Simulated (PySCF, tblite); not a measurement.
# C₂H₄FO₄P, a complex of two parts: infrared bands, interaction energy, NMR shifts and electronic excitations, part 2 of 3

tblite 0.8.0 and PySCF 2.14.0. Atoms count from 0, parts from 1.

## (5) Shielding tensors: PBE0/pcSseg-1

What the job is given:

```
{"job": {"kind": "nmr", "xc": "PBE0", "basis": "pcSseg-1"}, "charge": 0, "multiplicity": 1, "parts": [{"atoms": "0-7", "charge": 0, "multiplicity": 1}, {"atoms": "8-11", "charge": 0, "multiplicity": 1}]}
O      1.352681     0.031767    -0.536374
P      0.028968     0.046082     0.358692
O      0.095311    -0.603384     1.662235
O     -1.066185    -0.576680    -0.646282
O     -0.291127     1.584707     0.457545
H      1.929293    -0.730148    -0.588770
H     -1.773521    -1.129845    -0.314159
H     -0.334178     2.193809    -0.284282
C      0.770232     2.572047    -4.237362
C      0.320103     2.810556    -3.158326
F     -0.168646     3.070194    -2.001697
H      1.174762     2.361608    -5.188522
```

Method: GIAO PBE0/pcSseg-1 NMR shielding, non-relativistic, gas phase.

The program printed:

```text
coarse grid: 11712 points
cycle   1  E = -819.6057981995  dE =  1.713e+00  |g| = 1.318e+00  |ddm| = 3.380e+00
cycle   2  E = -819.2091174206  dE =  3.967e-01  |g| = 1.943e+00  |ddm| = 2.009e+00
cycle   3  E = -819.8853171860  dE = -6.762e-01  |g| = 3.567e-01  |ddm| = 1.423e+00
cycle   4  E = -819.9096570934  dE = -2.434e-02  |g| = 7.677e-02  |ddm| = 2.530e-01
cycle   5  E = -819.9105112225  dE = -8.541e-04  |g| = 3.431e-02  |ddm| = 5.660e-02
cycle   6  E = -819.9107393680  dE = -2.281e-04  |g| = 1.295e-02  |ddm| = 2.690e-02
cycle   7  E = -819.9107762857  dE = -3.692e-05  |g| = 2.100e-03  |ddm| = 9.374e-03
cycle   8  E = -819.9107771142  dE = -8.285e-07  |g| = 2.877e-04  |ddm| = 1.450e-03
final grid: 112272 points
cycle   9  E = -820.0047175071  dE = -3.022e-05  |g| = 8.604e-03  |ddm| = 1.705e-02
cycle  10  E = -820.0047063170  dE =  1.119e-05  |g| = 1.181e-02  |ddm| = 1.135e-02
cycle  11  E = -820.0047291712  dE = -2.285e-05  |g| = 1.645e-03  |ddm| = 7.315e-03
cycle  12  E = -820.0047296413  dE = -4.700e-07  |g| = 3.612e-04  |ddm| = 1.184e-03
cycle  13  E = -820.0047296618  dE = -2.050e-08  |g| = 8.910e-05  |ddm| = 2.413e-04
cycle  14  E = -820.0047296631  dE = -1.341e-09  |g| = 3.613e-05  |ddm| = 6.920e-05
cycle  15  E = -820.0047296634  dE = -2.638e-10  |g| = 1.351e-05  |ddm| = 2.863e-05
converged SCF energy = -820.0047296634

GIAO shielding tensors (ppm)
atom      isotropic    diamagn.    paramagn.     s11        s22        s33       span
  0 O      238.022     394.369    -156.347    199.475    207.504    307.088    107.614
  1 P      338.210     966.185    -627.975    247.918    270.438    496.274    248.357
  2 O      188.482     397.063    -208.581    163.705    163.985    237.756     74.051
  3 O      231.402     394.602    -163.201    190.797    194.352    309.056    118.258
  4 O      244.744     391.836    -147.092    209.855    221.290    303.086     93.231
  5 H       27.965      32.825      -4.861     20.888     21.862     41.144     20.255
  6 H       27.937      32.321      -4.385     21.090     22.011     40.709     19.619
  7 H       27.114      32.148      -5.034     17.082     20.517     43.744     26.662
  8 C      168.018     259.814     -91.796    110.480    111.842    281.732    171.252
  9 C       90.232     260.309    -170.077     -8.357     -7.189    286.242    294.599
 10 F      403.467     470.846     -67.379    356.287    367.162    486.951    130.664
 11 H       30.510      31.582      -1.072     24.783     25.129     41.617     16.834

== part 1 alone, relaxed ==
coarse grid: 7832 points
cycle   1  E = -643.3294374850  dE =  1.231e+00  |g| = 1.247e+00  |ddm| = 2.786e+00
cycle   2  E = -643.0059045716  dE =  3.235e-01  |g| = 1.821e+00  |ddm| = 1.905e+00
cycle   3  E = -643.5807761157  dE = -5.749e-01  |g| = 3.019e-01  |ddm| = 1.327e+00
cycle   4  E = -643.5967736242  dE = -1.600e-02  |g| = 5.514e-02  |ddm| = 2.047e-01
cycle   5  E = -643.5972406778  dE = -4.671e-04  |g| = 1.121e-02  |ddm| = 3.385e-02
cycle   6  E = -643.5972660565  dE = -2.538e-05  |g| = 2.778e-03  |ddm| = 1.144e-02
cycle   7  E = -643.5972672654  dE = -1.209e-06  |g| = 8.467e-04  |ddm| = 1.907e-03
final grid: 72880 points
cycle   8  E = -643.6656853389  dE = -1.845e-05  |g| = 7.973e-03  |ddm| = 1.272e-02
cycle   9  E = -643.6656751656  dE =  1.017e-05  |g| = 1.104e-02  |ddm| = 1.006e-02
cycle  10  E = -643.6656948316  dE = -1.967e-05  |g| = 1.431e-03  |ddm| = 6.672e-03
cycle  11  E = -643.6656951849  dE = -3.533e-07  |g| = 2.710e-04  |ddm| = 9.945e-04
cycle  12  E = -643.6656951962  dE = -1.128e-08  |g| = 6.795e-05  |ddm| = 1.936e-04
cycle  13  E = -643.6656951970  dE = -8.107e-10  |g| = 1.955e-05  |ddm| = 5.690e-05
converged SCF energy = -643.6656951970

GIAO shielding tensors (ppm)
atom      isotropic    diamagn.    paramagn.     s11        s22        s33       span
  0 O      239.655     391.923    -152.269    200.200    211.841    306.923    106.723
  1 P      339.222     964.341    -625.120    248.445    270.046    499.175    250.729
  2 O      187.328     395.861    -208.533    162.553    163.480    235.951     73.398
  3 O      231.875     392.589    -160.714    192.083    194.159    309.382    117.299
  4 O      245.711     389.476    -143.765    207.729    224.637    304.766     97.037
  5 H       27.903      30.727      -2.824     20.924     21.631     41.153     20.229
  6 H       27.869      30.886      -3.017     21.172     21.993     40.441     19.269
  7 H       27.806      30.979      -3.173     20.573     21.873     40.971     20.398

== part 2 alone, relaxed ==
coarse grid: 3880 points
cycle   1  E = -176.2752318487  dE =  4.687e-01  |g| = 4.353e-01  |ddm| = 1.871e+00
cycle   2  E = -176.2178721286  dE =  5.736e-02  |g| = 6.365e-01  |ddm| = 5.832e-01
cycle   3  E = -176.3063171934  dE = -8.845e-02  |g| = 1.620e-01  |ddm| = 4.465e-01
cycle   4  E = -176.3126269506  dE = -6.310e-03  |g| = 3.278e-02  |ddm| = 1.276e-01
cycle   5  E = -176.3127574208  dE = -1.305e-04  |g| = 9.088e-03  |ddm| = 2.170e-02
cycle   6  E = -176.3127723287  dE = -1.491e-05  |g| = 1.946e-03  |ddm| = 7.908e-03
cycle   7  E = -176.3127731947  dE = -8.660e-07  |g| = 1.374e-04  |ddm| = 1.394e-03
final grid: 39392 points
cycle   8  E = -176.3371025975  dE = -1.107e-05  |g| = 2.342e-03  |ddm| = 1.144e-02
cycle   9  E = -176.3371028189  dE = -2.214e-07  |g| = 2.305e-03  |ddm| = 3.629e-03
cycle  10  E = -176.3371039571  dE = -1.138e-06  |g| = 5.929e-04  |ddm| = 1.815e-03
cycle  11  E = -176.3371040058  dE = -4.869e-08  |g| = 1.168e-04  |ddm| = 4.291e-04
cycle  12  E = -176.3371040067  dE = -8.918e-10  |g| = 9.179e-05  |ddm| = 1.243e-04
cycle  13  E = -176.3371040088  dE = -2.035e-09  |g| = 5.679e-06  |ddm| = 5.554e-05
cycle  14  E = -176.3371040088  dE = -7.333e-12  |g| = 4.446e-07  |ddm| = 3.942e-06
converged SCF energy = -176.3371040088

GIAO shielding tensors (ppm)
atom      isotropic    diamagn.    paramagn.     s11        s22        s33       span
  0 C      169.736     259.219     -89.482    113.782    113.783    281.644    167.862
  1 C       89.691     260.274    -170.584     -8.796     -8.795    286.663    295.458
  2 F      396.825     471.789     -74.965    350.691    350.710    489.073    138.382
  3 H       30.700      31.011      -0.311     25.319     25.319     41.462     16.143
```

Wall time 49 s (1 thread of Intel Xeon Platinum 8259CL at 2.50GHz, shared host); peak memory 0.76 GiB.

No reference compound was run at this level, so shieldings alone are listed.

```csv
atoms,environment,σ (ppm)
C9,"carbon bonded to C, F",90.2
C8,"carbon bonded to C, H",168.0
H7,hydrogen on an oxygen bonded to P,27.11
H6,hydrogen on an oxygen bonded to P,27.94
H5,hydrogen on an oxygen bonded to P,27.96
H11,hydrogen on a carbon bonded to C,30.51
O2,oxygen bonded to P,188.5
O3,"oxygen bonded to P, H",231.4
O0,"oxygen bonded to P, H",238.0
O4,"oxygen bonded to P, H",244.7
P1,phosphorus bonded to 4 O,338.2
F10,fluorine bonded to C,403.5
```

The run also stored atomic charges by several schemes (e):

```csv
atoms,Mulliken,IAO,Hirshfeld,ESP fit
O0,-0.51,-0.77,-0.25,-0.65
P1,1.30,2.02,0.55,1.19
O2,-0.59,-0.91,-0.41,-0.64
O3,-0.52,-0.77,-0.26,-0.68
O4,-0.49,-0.76,-0.24,-0.60
C8,-0.17,-0.29,-0.12,-0.59
C9,0.30,0.26,0.06,0.31
F10,-0.22,-0.17,0.03,-0.05
```

Mayer bond orders: O0–P1 1.04, P1–O2 1.93, P1–O3 1.02, P1–O4 1.07, C8–C9 2.71, C9–F10 1.02.

What binding changes (parts relaxed alone, same level, their own basis):

```csv
atom,σ alone (ppm),σ in the cluster,shift on binding (ppm)
F10,396.82,403.47,-6.64
C8,169.74,168.02,+1.72
O0,239.65,238.02,+1.63
O2,187.33,188.48,-1.15
P1,339.22,338.21,+1.01
H7,27.81,27.11,+0.69
H11,30.70,30.51,+0.19
H6,27.87,27.94,-0.07
H5,27.90,27.96,-0.06
```

## (6) Interaction energy: PBE-D4/def2-SVPD

Settings changed since step 5:

```diff
@@ -1,2 +1,2 @@
-{"job": {"kind": "nmr", "xc": "PBE0", "basis": "pcSseg-1"}, "charge": 0, "multiplicity": 1, "parts": [{"atoms": "0-7", "charge": 0, "multiplicity": 1}, {"atoms": "8-11", "charge": 0, "multiplicity": 1}]}
+{"job": {"kind": "inter", "xc": "PBE", "basis": "def2-SVPD", "disp": "d4"}, "charge": 0, "multiplicity": 1, "parts": [{"atoms": "0-7", "charge": 0, "multiplicity": 1}, {"atoms": "8-11", "charge": 0, "multiplicity": 1}]}
 O      1.352681     0.031767    -0.536374
```

With the program's defaults for keys left out, this is: PBE-D4/def2-SVPD interaction energy, counterpoise and uncorrected, gas phase.

The program printed:

```text
part 1, own basis, geometry of the cluster
coarse grid: 7832 points
cycle   1  E = -642.8966044340  dE =  1.263e+00  |g| = 1.371e+00  |ddm| = 4.096e+00
cycle   2  E = -641.6144136921  dE =  1.282e+00  |g| = 2.805e+00  |ddm| = 5.258e+00
cycle   3  E = -643.1799293437  dE = -1.566e+00  |g| = 5.912e-01  |ddm| = 3.532e+00
cycle   4  E = -643.2473284966  dE = -6.740e-02  |g| = 1.190e-01  |ddm| = 6.386e-01
cycle   5  E = -643.2497614886  dE = -2.433e-03  |g| = 2.083e-02  |ddm| = 1.208e-01
cycle   6  E = -643.2498187376  dE = -5.725e-05  |g| = 1.299e-02  |ddm| = 2.664e-02
cycle   7  E = -643.2498501013  dE = -3.136e-05  |g| = 2.518e-03  |ddm| = 1.189e-02
cycle   8  E = -643.2498513180  dE = -1.217e-06  |g| = 6.700e-04  |ddm| = 2.874e-03
final grid: 72880 points
cycle   9  E = -643.3793810761  dE = -2.347e-05  |g| = 1.192e-02  |ddm| = 1.284e-01
cycle  10  E = -643.3792977129  dE =  8.336e-05  |g| = 2.420e-02  |ddm| = 4.177e-02
cycle  11  E = -643.3794033355  dE = -1.056e-04  |g| = 4.035e-03  |ddm| = 2.908e-02
cycle  12  E = -643.3794064656  dE = -3.130e-06  |g| = 5.250e-04  |ddm| = 3.982e-03
cycle  13  E = -643.3794065156  dE = -5.007e-08  |g| = 1.041e-04  |ddm| = 7.994e-04
cycle  14  E = -643.3794065176  dE = -1.980e-09  |g| = 4.534e-05  |ddm| = 1.417e-04
cycle  15  E = -643.3794065180  dE = -3.575e-10  |g| = 1.394e-05  |ddm| = 4.801e-05
converged SCF energy = -643.3794065180

part 2, own basis, geometry of the cluster
coarse grid: 3880 points
cycle   1  E = -176.1422364406  dE =  4.259e-01  |g| = 4.813e-01  |ddm| = 7.351e+00
cycle   2  E = -175.9459441605  dE =  1.963e-01  |g| = 9.626e-01  |ddm| = 1.551e+00
cycle   3  E = -176.1655701406  dE = -2.196e-01  |g| = 3.353e-01  |ddm| = 1.220e+00
cycle   4  E = -176.1947323617  dE = -2.916e-02  |g| = 4.520e-02  |ddm| = 4.874e-01
cycle   5  E = -176.1949828813  dE = -2.505e-04  |g| = 2.509e-02  |ddm| = 4.385e-02
cycle   6  E = -176.1951016052  dE = -1.187e-04  |g| = 3.372e-03  |ddm| = 3.000e-02
cycle   7  E = -176.1951040149  dE = -2.410e-06  |g| = 2.638e-04  |ddm| = 4.937e-03
final grid: 39392 points
cycle   8  E = -176.2285541034  dE = -1.211e-05  |g| = 5.452e-03  |ddm| = 1.180e-01
cycle   9  E = -176.2285365355  dE =  1.757e-05  |g| = 1.081e-02  |ddm| = 1.873e-02
cycle  10  E = -176.2285592366  dE = -2.270e-05  |g| = 2.767e-03  |ddm| = 1.007e-02
cycle  11  E = -176.2285611122  dE = -1.876e-06  |g| = 7.775e-04  |ddm| = 4.413e-03
cycle  12  E = -176.2285612383  dE = -1.262e-07  |g| = 1.151e-04  |ddm| = 8.169e-04
cycle  13  E = -176.2285612418  dE = -3.452e-09  |g| = 4.858e-06  |ddm| = 1.132e-04
cycle  14  E = -176.2285612418  dE = -3.411e-12  |g| = 7.908e-07  |ddm| = 1.103e-05
converged SCF energy = -176.2285612418

part 1, own basis, relaxed alone
coarse grid: 7832 points
cycle   1  E = -642.8964014753  dE =  1.266e+00  |g| = 1.372e+00  |ddm| = 4.098e+00
cycle   2  E = -641.6101844052  dE =  1.286e+00  |g| = 2.808e+00  |ddm| = 5.343e+00
cycle   3  E = -643.1797702409  dE = -1.570e+00  |g| = 5.932e-01  |ddm| = 3.573e+00
cycle   4  E = -643.2476119229  dE = -6.784e-02  |g| = 1.190e-01  |ddm| = 6.477e-01
cycle   5  E = -643.2500540965  dE = -2.442e-03  |g| = 1.994e-02  |ddm| = 1.214e-01
cycle   6  E = -643.2501078269  dE = -5.373e-05  |g| = 1.230e-02  |ddm| = 2.586e-02
cycle   7  E = -643.2501358600  dE = -2.803e-05  |g| = 2.553e-03  |ddm| = 1.131e-02
cycle   8  E = -643.2501371024  dE = -1.242e-06  |g| = 6.733e-04  |ddm| = 2.877e-03
final grid: 72880 points
cycle   9  E = -643.3790436527  dE = -2.581e-05  |g| = 1.127e-02  |ddm| = 7.514e-02
cycle  10  E = -643.3789765050  dE =  6.715e-05  |g| = 2.206e-02  |ddm| = 3.901e-02
cycle  11  E = -643.3790636503  dE = -8.715e-05  |g| = 3.655e-03  |ddm| = 2.746e-02
cycle  12  E = -643.3790662282  dE = -2.578e-06  |g| = 5.440e-04  |ddm| = 3.667e-03
cycle  13  E = -643.3790662819  dE = -5.375e-08  |g| = 8.917e-05  |ddm| = 7.979e-04
cycle  14  E = -643.3790662837  dE = -1.732e-09  |g| = 2.672e-05  |ddm| = 1.334e-04
cycle  15  E = -643.3790662838  dE = -1.216e-10  |g| = 1.273e-05  |ddm| = 3.760e-05
converged SCF energy = -643.3790662838

part 2, own basis, relaxed alone
coarse grid: 3880 points
cycle   1  E = -176.1423526666  dE =  4.340e-01  |g| = 4.818e-01  |ddm| = 7.339e+00
cycle   2  E = -175.9444555429  dE =  1.979e-01  |g| = 9.653e-01  |ddm| = 1.541e+00
cycle   3  E = -176.1658256470  dE = -2.214e-01  |g| = 3.361e-01  |ddm| = 1.228e+00
cycle   4  E = -176.1950696405  dE = -2.924e-02  |g| = 4.490e-02  |ddm| = 4.892e-01
cycle   5  E = -176.1953182688  dE = -2.486e-04  |g| = 2.495e-02  |ddm| = 4.398e-02
cycle   6  E = -176.1954354666  dE = -1.172e-04  |g| = 3.334e-03  |ddm| = 3.006e-02
cycle   7  E = -176.1954378115  dE = -2.345e-06  |g| = 2.683e-04  |ddm| = 4.847e-03
final grid: 39392 points
cycle   8  E = -176.2285366984  dE = -1.245e-05  |g| = 4.998e-03  |ddm| = 1.150e-01
cycle   9  E = -176.2285233431  dE =  1.336e-05  |g| = 9.419e-03  |ddm| = 1.797e-02
cycle  10  E = -176.2285410187  dE = -1.768e-05  |g| = 2.859e-03  |ddm| = 9.612e-03
cycle  11  E = -176.2285429954  dE = -1.977e-06  |g| = 7.276e-04  |ddm| = 4.412e-03
cycle  12  E = -176.2285431052  dE = -1.098e-07  |g| = 1.115e-04  |ddm| = 7.754e-04
cycle  13  E = -176.2285431082  dE = -2.973e-09  |g| = 5.273e-06  |ddm| = 9.677e-05
cycle  14  E = -176.2285431082  dE = -4.775e-12  |g| = 1.126e-06  |ddm| = 8.614e-06
converged SCF energy = -176.2285431082

cluster
final grid: 112272 points
cycle   1  E = -819.6087586185  dE = -3.868e-03  |g| = 5.110e-02  |ddm| = 1.893e+00
cycle   2  E = -819.6037327187  dE =  5.026e-03  |g| = 1.532e-01  |ddm| = 2.514e-01
cycle   3  E = -819.6094118630  dE = -5.679e-03  |g| = 1.526e-02  |ddm| = 1.631e-01
cycle   4  E = -819.6094488268  dE = -3.696e-05  |g| = 7.475e-03  |ddm| = 2.580e-02
cycle   5  E = -819.6094615006  dE = -1.267e-05  |g| = 8.733e-04  |ddm| = 9.301e-03
cycle   6  E = -819.6094616324  dE = -1.319e-07  |g| = 4.354e-04  |ddm| = 1.988e-03
cycle   7  E = -819.6094616638  dE = -3.139e-08  |g| = 1.767e-04  |ddm| = 5.870e-04
cycle   8  E = -819.6094616700  dE = -6.198e-09  |g| = 3.023e-05  |ddm| = 2.898e-04
cycle   9  E = -819.6094616702  dE = -1.432e-10  |g| = 1.493e-05  |ddm| = 4.170e-05
converged SCF energy = -819.6094616702

part 1 in the basis of the cluster
final grid: 112272 points
cycle   1  E = -643.3800435490  dE = -6.426e-04  |g| = 5.164e-04  |ddm| = 1.156e+00
cycle   2  E = -643.3800435607  dE = -1.167e-08  |g| = 4.578e-04  |ddm| = 4.387e-03
cycle   3  E = -643.3800435989  dE = -3.826e-08  |g| = 1.993e-04  |ddm| = 8.147e-04
cycle   4  E = -643.3800436049  dE = -5.935e-09  |g| = 8.935e-05  |ddm| = 2.808e-04
cycle   5  E = -643.3800436063  dE = -1.404e-09  |g| = 2.820e-05  |ddm| = 1.094e-04
cycle   6  E = -643.3800436064  dE = -1.407e-10  |g| = 9.542e-06  |ddm| = 4.052e-05
converged SCF energy = -643.3800436064

part 2 in the basis of the cluster
final grid: 112272 points
cycle   1  E = -176.2294797531  dE = -9.186e-04  |g| = 2.215e-03  |ddm| = 1.359e+00
cycle   2  E = -176.2294797465  dE =  6.593e-09  |g| = 2.331e-03  |ddm| = 1.259e-02
cycle   3  E = -176.2294808522  dE = -1.106e-06  |g| = 1.004e-03  |ddm| = 5.270e-03
cycle   4  E = -176.2294810748  dE = -2.226e-07  |g| = 3.711e-04  |ddm| = 1.602e-03
cycle   5  E = -176.2294811087  dE = -3.391e-08  |g| = 8.042e-05  |ddm| = 4.089e-04
cycle   6  E = -176.2294811096  dE = -9.306e-10  |g| = 2.921e-05  |ddm| = 8.660e-05
converged SCF energy = -176.2294811096

Interaction energy (kcal/mol)
  counterpoise       -0.990
  uncorrected        -1.971
  dispersion part    -1.030
  deformation        -0.224
  binding            -1.214

Decomposition of the uncorrected value (kcal/mol)
  electrostatic      -1.495
  Pauli               3.422
  orbital            -2.868
  dispersion         -1.030

Charge of each part in the cluster: -0.012 0.012
```

It took 86 s on 1 thread of Intel Xeon Platinum 8259CL at 2.50GHz, shared host; peak memory 0.61 GiB.

In short: -0.99 kcal/mol with counterpoise, basis-set superposition error 0.98.

(Continued in part 3 of 3.)
